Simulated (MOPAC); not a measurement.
**CH8FPSi2 (SMILES C[Si@@H](F)[P@H][SiH3]) at MNDO**

What is the electrostatic solvation energy at fixed shape (COSMO, hexane) of CH8FPSi2 at MNDO? 

Program for the calculation: MOPAC 23.2.5.

5 further runs of the same task are left out: 2 that didn't finish, 3 set aside as unsound or not needed.

## 1. Starting point

The species is CH8FPSi2 (13 atoms), meant as a singlet with charge 0. SMILES: `C[Si@@H](F)[P@H][SiH3]`. The shape is that of a GFN2-xTB optimisation. This is one conformer, not always the lowest.

Bond lengths: C1–Si2 1.893 Å, Si2–F3 1.625 Å, Si2–P4 2.236 Å, P4–Si5 2.235 Å, C1–H6 1.086 Å, C1–H7 1.087 Å, C1–H8 1.085 Å, Si2–H9 1.458 Å, P4–H10 1.381 Å, Si5–H11 1.463 Å, Si5–H12 1.464 Å, Si5–H13 1.464 Å. Some angles: C1–Si2–F3 106.4°, C1–Si2–P4 111.4°, F3–Si2–P4 111.6°, Si2–P4–Si5 101.7°, C1–Si2–H9 114.6°, F3–Si2–H9 102.3°, P4–Si2–H9 110.2°, Si2–C1–H6 110.7°, Si2–C1–H7 111.4°, Si2–C1–H8 111.0°.

## 2. Energy and gradient at MNDO

The input, ch8fpsi2.mop:

```
MNDO 1SCF BONDS DISP GRADIENTS AUX(PRECISION=6) THREADS=1
CH8FPSi2

C 0.155100 1 1.460930 1 1.436620 1
Si -1.129550 1 0.689570 1 0.280580 1
F -1.000880 1 1.472490 1 -1.137060 1
P -0.793470 1 -1.507510 1 0.040290 1
Si 1.103000 1 -1.548400 1 -1.141080 1
H -0.025550 1 2.524600 1 1.556570 1
H 1.162720 1 1.336080 1 1.048370 1
H 0.119260 1 1.002510 1 2.419490 1
H -2.515320 1 0.948110 1 0.654270 1
H -1.633440 1 -1.621520 1 -1.049670 1
H 1.238710 1 -2.916810 1 -1.640760 1
H 1.136870 1 -0.609230 1 -2.263200 1
H 2.182550 1 -1.230810 1 -0.204420 1
```

On the command line:

```sh
mopac ch8fpsi2.mop
```

ch8fpsi2.out:

```text
MOPAC v23.2.5
MNDO CALCULATION RESULTS
[...]
           Empirical Formula: C H8 Si2 F P  =    13 atoms
      MOLECULAR POINT GROUP   :   C1
[...]
     SCF FIELD WAS ACHIEVED
[...]
                              SUM =        -95.72626 KCAL/MOL = FINAL HEAT OF FORMATION
          TOTAL ENERGY            =      -1054.20647 EV
          ELECTRONIC ENERGY       =      -3205.87915 EV
          CORE-CORE REPULSION     =       2151.67268 EV
          COSMO AREA              =        159.75 SQUARE ANGSTROMS
          COSMO VOLUME            =        164.52 CUBIC ANGSTROMS
          GRADIENT NORM           =        142.77522          =       39.59872 PER ATOM
          IONIZATION POTENTIAL    =          9.861857 EV
          HOMO LUMO ENERGIES (EV) =         -9.862 -0.315
          NO. OF FILLED LEVELS    =         16
          MOLECULAR WEIGHT        =        126.2174         POINT GROUP:  C1
[...]
                             CARTESIAN COORDINATES
   1    C        0.155100000     1.460930000     1.436620000
   2   Si       -1.129550000     0.689570000     0.280580000
   3    F       -1.000880000     1.472490000    -1.137060000
   4    P       -0.793470000    -1.507510000     0.040290000
   5   Si        1.103000000    -1.548400000    -1.141080000
   6    H       -0.025550000     2.524600000     1.556570000
   7    H        1.162720000     1.336080000     1.048370000
   8    H        0.119260000     1.002510000     2.419490000
   9    H       -2.515320000     0.948110000     0.654270000
  10    H       -1.633440000    -1.621520000    -1.049670000
  11    H        1.238710000    -2.916810000    -1.640760000
  12    H        1.136870000    -0.609230000    -2.263200000
  13    H        2.182550000    -1.230810000    -0.204420000
[...]
              NET ATOMIC CHARGES AND DIPOLE CONTRIBUTIONS
  ATOM NO.   TYPE          CHARGE      No. of ELECS.   s-Pop       p-Pop
    1          C          -0.326275        4.3263     1.26034     3.06594
    2         Si           1.488171        2.5118     1.01238     1.49945
    3          F          -0.513809        7.5138     1.87791     5.63589
    4          P          -0.920205        5.9202     1.81477     4.10544
    5         Si           1.516952        2.4830     1.08830     1.39475
    6          H           0.014351        0.9856     0.98565
    7          H           0.008582        0.9914     0.99142
    8          H           0.023554        0.9764     0.97645
    9          H          -0.297789        1.2978     1.29779
   10          H           0.041351        0.9586     0.95865
   11          H          -0.337269        1.3373     1.33727
   12          H          -0.353407        1.3534     1.35341
[...]
 DIPOLE           X         Y         Z       TOTAL
 POINT-CHG.     1.485     0.845     0.186     1.719
 HYBRID        -0.129     0.847    -1.350     1.598
 SUM            1.356     1.692    -1.164     2.461
[...]
 * JOB ENDED NORMALLY *
[...]
```

It took 0.04 s on 1 thread of Arm Neoverse N1, shared host.

## 3. Energy and one-electron properties at MNDO (COSMO hexane)

The input, mol.mop:

```
MNDO 1SCF PL EPS=1.88 MULLIK THREADS=1 AUX(PRECISION=6)
CH8FPSi2

C 0.155100 1 1.460930 1 1.436620 1
Si -1.129550 1 0.689570 1 0.280580 1
F -1.000880 1 1.472490 1 -1.137060 1
P -0.793470 1 -1.507510 1 0.040290 1
Si 1.103000 1 -1.548400 1 -1.141080 1
H -0.025550 1 2.524600 1 1.556570 1
H 1.162720 1 1.336080 1 1.048370 1
H 0.119260 1 1.002510 1 2.419490 1
H -2.515320 1 0.948110 1 0.654270 1
H -1.633440 1 -1.621520 1 -1.049670 1
H 1.238710 1 -2.916810 1 -1.640760 1
H 1.136870 1 -0.609230 1 -2.263200 1
H 2.182550 1 -1.230810 1 -0.204420 1
```

On the command line:

```sh
mopac mol.mop
```

mol.out:

```text
MOPAC v23.2.5
MNDO CALCULATION RESULTS
[...]
           Empirical Formula: C H8 Si2 F P  =    13 atoms
      MOLECULAR POINT GROUP   :   C1
[...]
     SCF FIELD WAS ACHIEVED
[...]
          FINAL HEAT OF FORMATION =       -100.81923 KCAL/MOL =    -421.82765 KJ/MOL
          VAN DER WAALS AREA      =        159.75 SQUARE ANGSTROMS
          DIELECTRIC ENERGY       =         -0.23426 EV
          COSMO AREA              =        159.75 SQUARE ANGSTROMS
          COSMO VOLUME            =        164.52 CUBIC ANGSTROMS
          IONIZATION POTENTIAL    =         10.059432 EV
          HOMO LUMO ENERGIES (EV) =        -10.059 -0.280
          NO. OF FILLED LEVELS    =         16
          MOLECULAR WEIGHT        =        126.2174         POINT GROUP:  C1
[...]
                             CARTESIAN COORDINATES
   1    C        0.155100000     1.460930000     1.436620000
   2   Si       -1.129550000     0.689570000     0.280580000
   3    F       -1.000880000     1.472490000    -1.137060000
   4    P       -0.793470000    -1.507510000     0.040290000
   5   Si        1.103000000    -1.548400000    -1.141080000
   6    H       -0.025550000     2.524600000     1.556570000
   7    H        1.162720000     1.336080000     1.048370000
   8    H        0.119260000     1.002510000     2.419490000
   9    H       -2.515320000     0.948110000     0.654270000
  10    H       -1.633440000    -1.621520000    -1.049670000
  11    H        1.238710000    -2.916810000    -1.640760000
  12    H        1.136870000    -0.609230000    -2.263200000
  13    H        2.182550000    -1.230810000    -0.204420000
[...]
              NET ATOMIC CHARGES AND DIPOLE CONTRIBUTIONS
  ATOM NO.   TYPE          CHARGE      No. of ELECS.   s-Pop       p-Pop
    1          C          -0.329532        4.3295     1.26023     3.06930
    2         Si           1.531269        2.4687     1.00621     1.46252
    3          F          -0.518521        7.5185     1.87771     5.64081
    4          P          -1.021865        6.0219     1.80612     4.21574
    5         Si           1.577531        2.4225     1.08185     1.34062
    6          H           0.017401        0.9826     0.98260
    7          H           0.010233        0.9898     0.98977
    8          H           0.023694        0.9763     0.97631
    9          H          -0.301133        1.3011     1.30113
   10          H           0.070606        0.9294     0.92939
   11          H          -0.348003        1.3480     1.34800
   12          H          -0.358769        1.3588     1.35877
[...]
 DIPOLE           X         Y         Z       TOTAL
 POINT-CHG.     1.615     1.240    -0.078     2.038
 HYBRID        -0.174     0.766    -1.341     1.554
 SUM            1.441     2.006    -1.419     2.849
[...]
 * JOB ENDED NORMALLY *
[...]
```

Wall time 0.08 s (1 thread of Arm Neoverse N1, shared host).

Atomic charges (e):

```csv
atom,program's own,Mulliken
C1,-0.330,-0.480
Si2,+1.531,+1.773
F3,-0.519,-0.583
P4,-1.022,-1.185
Si5,+1.578,+1.797
H6,+0.017,+0.046
H7,+0.010,+0.037
H8,+0.024,+0.054
H9,-0.301,-0.347
H10,+0.071,+0.095
H11,-0.348,-0.396
H12,-0.359,-0.409
H13,-0.353,-0.401
```

## 4. Results

At MNDO:

| quantity | value |
| --- | --- |
| gas phase: total energy | -38.74137 Eh |
| gas phase: dipole moment | 2.46 D |
| gas phase: HOMO energy | -9.86 eV |
| gas phase: LUMO energy | -0.32 eV |
| gas phase: HOMO–LUMO gap | 9.55 eV |
| gas phase: heat of formation at this unrelaxed shape | -95.7 kcal/mol |
| gas phase: largest force on an atom | 3.749 eV/Å |
| COSMO, hexane: dipole moment | 2.85 D |
| COSMO, hexane: HOMO energy | -10.06 eV |
| COSMO, hexane: LUMO energy | -0.28 eV |
| COSMO, hexane: HOMO–LUMO gap | 9.78 eV |
| COSMO, hexane: heat of formation | -100.8 kcal/mol |
| energy change from gas to solvent at fixed shape | -0.221 eV |

The solvent model (COSMO, hexane) lowers the energy by 0.22 eV (−5.1 kcal/mol) at the same shape. It holds the electrostatic part alone, without cavity or dispersion terms. The largest force (gas phase) is 3.75 eV/Å: the shape isn't a stationary point for this species at this level.
